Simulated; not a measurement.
Debugging a ladder of methods at one geometry of C₃H₇AsF, SMILES [CH2][AsH]CCF (the DFT code, driven from Python).

`methods_c3h7asf.py`:
```python
"""C3H7AsF at several levels of theory."""

from pathlib import Path
import warnings

import dft as az
import numpy as np

params = {
    "basis_set": "def2-SVP",
    "cutoff": 500,
}


def main() -> None:
    warnings.simplefilter("ignore", az.DeckWarning)

    molecule = (
        az.Crystal.molecule()
        .atom("C", [2.1244, -0.2806, 0.0556])
        .atom("As", [0.983, 1.317, -0.1414])
        .atom("C", [-0.6665, 0.2826, -0.4912])
        .atom("C", [-1.2729, -0.2143, 0.8135])
        .atom("F", [-2.4485, -0.8933, 0.5512])
        .atom("H", [1.96, -0.9841, -0.7864])
        .atom("H", [1.9084, -0.7853, 1.0193])
        .atom("H", [1.3116, 1.4444, -1.665])
        .atom("H", [-1.3939, 0.9462, -1.0046])
        .atom("H", [-0.4438, -0.577, -1.158])
        .atom("H", [-1.4935, 0.6456, 1.4806])
        .atom("H", [-0.5681, -0.901, 1.3265])
    )

    model = (
        molecule.calculation()
        .basis(gaussian=params["basis_set"])
        .spin("collinear", total=1)
        .basis(params["cutoff"])
    )

    print("functional    E (Ha)        dipole (D)   HOMO (eV)  LUMO (eV)")
    for name in ["hf", "r2scan", "hse06", "pbe"]:
        rep = model.functional(name).forces().orbitals().run(threads=1, runs_dir="runs").report
        lines = Path(rep["orbitals_path"]).read_text().splitlines()
        field_of = lambda key: [line.split("=")[1].strip() for line in lines if line.startswith(key)]
        orbitals = [(27.211386 * float(e), s, float(n)) for e, s, n in zip(field_of("Ene="), field_of("Spin="), field_of("Occup="))]
        homo = max(e for e, _, n in orbitals if n > 0.5)
        lumo = min(e for e, _, n in orbitals if n < 0.5)
        dipole = 4.803205 * np.linalg.norm(rep["charge_distribution"]["dipole_moment_e_ang"])
        print(f"{name:10s} {rep['free_energy_ev'] / 27.211386246:14.6f} {dipole:9.3f} {homo:11.3f} {lumo:10.3f}")


if __name__ == "__main__":
    main()
```

```console
$ python methods_c3h7asf.py
functional    E (Ha)        dipole (D)   HOMO (eV)  LUMO (eV)
Traceback (most recent call last):
  File "methods_c3h7asf.py", line 54, in <module>
    main()
    ~~~~^^
  File "methods_c3h7asf.py", line 43, in main
    rep = model.functional(name).forces().orbitals().run(threads=1, runs_dir="runs").report
          ~~~~~~~~~~~~~~~~~~~~~~~~~~~~~~~~~~~~~~~~~~~~~~^^^^^^^^^^^^^^^^^^^^^^^^^^^^
  ...
dft.RefusalError: invalid value for `basis.gaussian`: such a run doesn't read basis.ecutwfc; remove what it names
```
(Library frames cut from the traceback.)

Why does it end like this?

The fault: a plane-wave cutoff beside a Gaussian basis. The change:

```diff
--- before
+++ after
@@ -10,3 +10,2 @@
     "basis_set": "def2-SVP",
-    "cutoff": 500,
 }
@@ -37,3 +36,2 @@
         .spin("collinear", total=1)
-        .basis(params["cutoff"])
     )
```

With that change:

`python methods_c3h7asf.py` gives:
```text
functional    E (Ha)        dipole (D)   HOMO (eV)  LUMO (eV)
hf           -2450.792825     1.004      -9.846      2.270
r2scan       -2453.594921     0.612      -6.391     -2.976
hse06        -2453.194472     0.638      -6.878     -2.764
pbe          -2453.114894     0.456      -5.920     -3.583
```

What to keep in mind:
- Total energies depend on the basis set; only differences at equal settings carry meaning.
- The geometry is a force-field or estimated start, not a minimum of this method, and the basis set is short of its limit. A lower total doesn't mark the better method: functionals have no common bound, and MP2 and coupled cluster aren't variational.
- The species is open-shell (spin multiplicity 2).
- Levels such as HOMO and LUMO are orbital energies: with these approximate functionals they aren't the ionisation energy and electron affinity, and their gap isn't the fundamental gap.
- hse06 follows the composition of plane-wave codes, whose totals differ by tens of mHa, up to about 0.1 Ha, from the form usual in Gaussian-basis programs (wpbeh).
- It ran for 48 s on 1 thread of Arm Neoverse V1, on a shared host, peak memory 0.52 GiB.

(Lines on the test bed's own set-up are left out of the output.)
